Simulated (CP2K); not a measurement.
# GeH2S2 (SMILES [SH][Ge][SH]): GFN1-xTB

What is the vertical singlet–triplet gap of GeH2S2 at GFN1-xTB? 

The calculation is run with CP2K 2026.2.

4 further runs of the same task are left out: 1 that didn't finish, 3 set aside as unsound or not needed.

### 1 The structure to begin with

The species is GeH2S2 (5 atoms), meant as a singlet with charge 0. As SMILES, `[SH][Ge][SH]`. Geometry: a GFN2-xTB relaxation, a rough one for these elements and not checked as a minimum. This is one conformer, not always the lowest.

Bond lengths: S1–Ge2 2.266 Å, Ge2–S3 2.266 Å, S1–H4 1.327 Å, S3–H5 1.327 Å. Angles: S1–Ge2–S3 101.9°, Ge2–S1–H4 100.4°, Ge2–S3–H5 100.5°.

### 2 Energy and gradient at GFN1-xTB

run.inp reads:

```
&GLOBAL
   PROJECT run
   RUN_TYPE ENERGY_FORCE
   PRINT_LEVEL MEDIUM
&END
&FORCE_EVAL
   METHOD QS
   &DFT
      CHARGE 0
      MULTIPLICITY 1
      &QS
         METHOD XTB
         EPS_DEFAULT 1.0E-10
         &XTB
            GFN_TYPE 1
            CHECK_ATOMIC_CHARGES F
         &END
      &END
      &POISSON
         PERIODIC NONE
         POISSON_SOLVER ANALYTIC
      &END
      &SCF
         SCF_GUESS ATOMIC
         EPS_SCF 1.0E-07
         MAX_SCF 40
         &OT ON
            MINIMIZER CG
            PRECONDITIONER FULL_ALL
         &END
         &OUTER_SCF
            EPS_SCF 1.0E-07
            MAX_SCF 5
         &END
      &END
      &PRINT
         &MOMENTS
            PERIODIC F
            REFERENCE COM
            MAX_MOMENT 1
         &END
         &MO_CUBES
            NLUMO 5
            NHOMO -1
            WRITE_CUBE F
         &END
         &HIRSHFELD OFF
         &END
      &END
   &END
   &SUBSYS
      &CELL
         ABC [angstrom] 14.9 14.3 14
         PERIODIC NONE
      &END
      &COORD
         S     -1.411190    -0.024540    -1.063110
         Ge     0.296290     1.414290    -0.677590
         S      1.476920     0.319420     0.916670
         H     -1.299410    -0.819380    -0.006340
         H      0.937390    -0.889780     0.830380
      &END
      &TOPOLOGY
         &CENTER_COORDINATES
         &END
      &END
   &END
   &PRINT
      &FORCES ON
      &END
   &END
&END
```

The run is started by

```sh
$ OMP_NUM_THREADS=1 cp2k.psmp run.inp > run.out
```

The log of the run:

```text
CP2K| version string:                                       CP2K version 2026.2
[...]
 GLOBAL| Method name                                                        CP2K
[...]
 GLOBAL| Run type                                                   ENERGY_FORCE
[...]
                             - Atoms:                                          5
[...]
                             - Spherical basis functions:                     31
[...]
 Number of electrons:                                                         18
[...]
     1 OT CG       0.15E+00    0.0     0.11942443       -10.1130371471 -1.01E+01
[...]
    19 OT CG       0.64E-01    0.0     0.00000008       -10.1922456861 -8.06E-13
  *** SCF run converged in    19 steps ***
[...]
 TB_DIPOLE| Moment [Debye]          0.07873888       0.40626095      -0.18553808
 TB_DIPOLE| Derivative [a.u.]       0.00000000       0.00000000       0.00000000
[...]
 ENERGY| Total FORCE_EVAL ( QS ) energy [hartree]            -10.192245686108411
 FORCES| Atomic forces [hartree/bohr]
 FORCES|   Atom     x               y               z               |f|
 FORCES|      1  1.44292857E-02  1.01118570E-02  7.67982332E-03   1.92206562E-02
 FORCES|      2 -4.38087458E-03 -2.14334354E-02  1.01830893E-02   2.41304688E-02
 FORCES|      3 -1.14570999E-02  4.89296001E-03 -1.46412731E-02   1.92242834E-02
 FORCES|      4  3.93097133E-04  1.81852229E-03 -4.66355194E-03   5.02098251E-03
 FORCES|      5  1.01559158E-03  4.61009609E-03  1.44191245E-03   4.93594203E-03
 FORCES| Sum     9.75781955E-17 -9.54097912E-18 -1.08420217E-18
 FORCES| Total atomic force                                       9.80495284E-17
[...]
```

It took 1.4 s on 1 thread of AMD EPYC 7R43 (Zen 3), shared host; peak memory 0.19 GiB.

### 3 The triplet at the same level

job.inp reads:

```
&FORCE_EVAL
   METHOD QS
   &DFT
      MULTIPLICITY 3
      UNRESTRICTED_KOHN_SHAM T
      &QS
         METHOD XTB
         EPS_DEFAULT 1.0E-10
         &XTB
            GFN_TYPE 1
            CHECK_ATOMIC_CHARGES F
         &END
      &END
      &POISSON
         PERIODIC NONE
         POISSON_SOLVER ANALYTIC
      &END
      &SCF
         SCF_GUESS ATOMIC
         EPS_SCF 1.0E-07
         MAX_SCF 50
         &OT
            MINIMIZER DIIS
            PRECONDITIONER FULL_ALL
         &END
         &OUTER_SCF
            EPS_SCF 1.0E-07
            MAX_SCF 5
         &END
      &END
      &PRINT
         &MOMENTS
            PERIODIC F
            REFERENCE COM
            MAX_MOMENT 1
         &END
         &MO_CUBES
            NLUMO 3
            NHOMO -1
            WRITE_CUBE F
         &END
         &HIRSHFELD OFF
         &END
      &END
   &END
   &SUBSYS
      &CELL
         ABC 14.9 14.3 14
         PERIODIC NONE
      &END
      &COORD
         S     -1.411190    -0.024540    -1.063110
         Ge     0.296290     1.414290    -0.677590
         S      1.476920     0.319420     0.916670
         H     -1.299410    -0.819380    -0.006340
         H      0.937390    -0.889780     0.830380
      &END
      &TOPOLOGY
         &CENTER_COORDINATES
         &END
      &END
   &END
   &PRINT
      &FORCES ON
      &END
   &END
&END

&GLOBAL
   PROJECT_NAME job
   RUN_TYPE ENERGY_FORCE
   PRINT_LEVEL MEDIUM
&END
```

The run is started by

```sh
$ OMP_NUM_THREADS=1 cp2k.psmp job.inp > job.out
```

The log of the run:

```text
CP2K| version string:                                       CP2K version 2026.2
[...]
 GLOBAL| Method name                                                        CP2K
[...]
 GLOBAL| Run type                                                   ENERGY_FORCE
[...]
                             - Atoms:                                          5
[...]
                             - Spherical basis functions:                     31
[...]
 Number of electrons:                                                         10
[...]
     1 OT DIIS     0.15E+00    0.0     0.09005084        -9.9811893907 -9.98E+00
[...]
    26 OT DIIS     0.15E+00    0.0     0.00000009       -10.0894812205 -2.77E-12
  *** SCF run converged in    26 steps ***
[...]
 TB_DIPOLE| Moment [Debye]         -0.15406451      -0.70863866       0.34705350
 TB_DIPOLE| Derivative [a.u.]       0.00000000       0.00000000       0.00000000
[...]
 ENERGY| Total FORCE_EVAL ( QS ) energy [hartree]            -10.089481220474346
 FORCES| Atomic forces [hartree/bohr]
 FORCES|   Atom     x               y               z               |f|
 FORCES|      1  1.93553037E-03  5.62091301E-03 -3.42131444E-03   6.85903298E-03
 FORCES|      2 -4.98512748E-03 -2.34632231E-02  1.12115337E-02   2.64777798E-02
 FORCES|      3  7.32237130E-04  6.40890237E-03 -2.28734646E-03   6.84413286E-03
 FORCES|      4  2.10385019E-03  6.29323535E-03 -1.13644710E-03   6.73219940E-03
 FORCES|      5  2.13509783E-04  5.14017243E-03 -4.36642568E-03   6.74778721E-03
 FORCES| Sum    -1.64256629E-17 -1.05818132E-16  1.21430643E-16
 FORCES| Total atomic force                                       1.61903306E-16
[...]
```

It took 1.6 s on 1 thread of AMD EPYC 7R43 (Zen 3), shared host; peak memory 0.19 GiB.

### 4 What came out

At GFN1-xTB:

```
                                          quantity         value
                             singlet: total energy  -10.19225 Eh
singlet: dipole moment (from atomic charges alone)        0.45 D
                              singlet: HOMO energy     -10.00 eV
                        singlet: dispersion energy  -5.41 kJ/mol
                 singlet: largest force on an atom    1.241 eV/Å
                             triplet: total energy  -10.08948 Eh
triplet: dipole moment (from atomic charges alone)        0.80 D
       triplet: HOMO energy (highest over α and β)      -7.54 eV
                        triplet: dispersion energy  -5.41 kJ/mol
                 triplet: largest force on an atom    1.362 eV/Å
  vertical energy of the triplet above the singlet      2.796 eV
```

In words: The method runs without spin polarisation, so open shells lack the exchange term that lowers high spin: such gaps come out too high and can have the wrong sign. The largest force (singlet) is 1.24 eV/Å: the shape isn't a stationary point for this species at this level. At this shape the triplet lies 2.80 eV (270 kJ/mol) above the singlet. The dipole (singlet) comes from point charges on the atoms alone, without atomic dipoles, so it is partial. The dipole (triplet) comes from point charges on the atoms alone, without atomic dipoles, so it is partial.
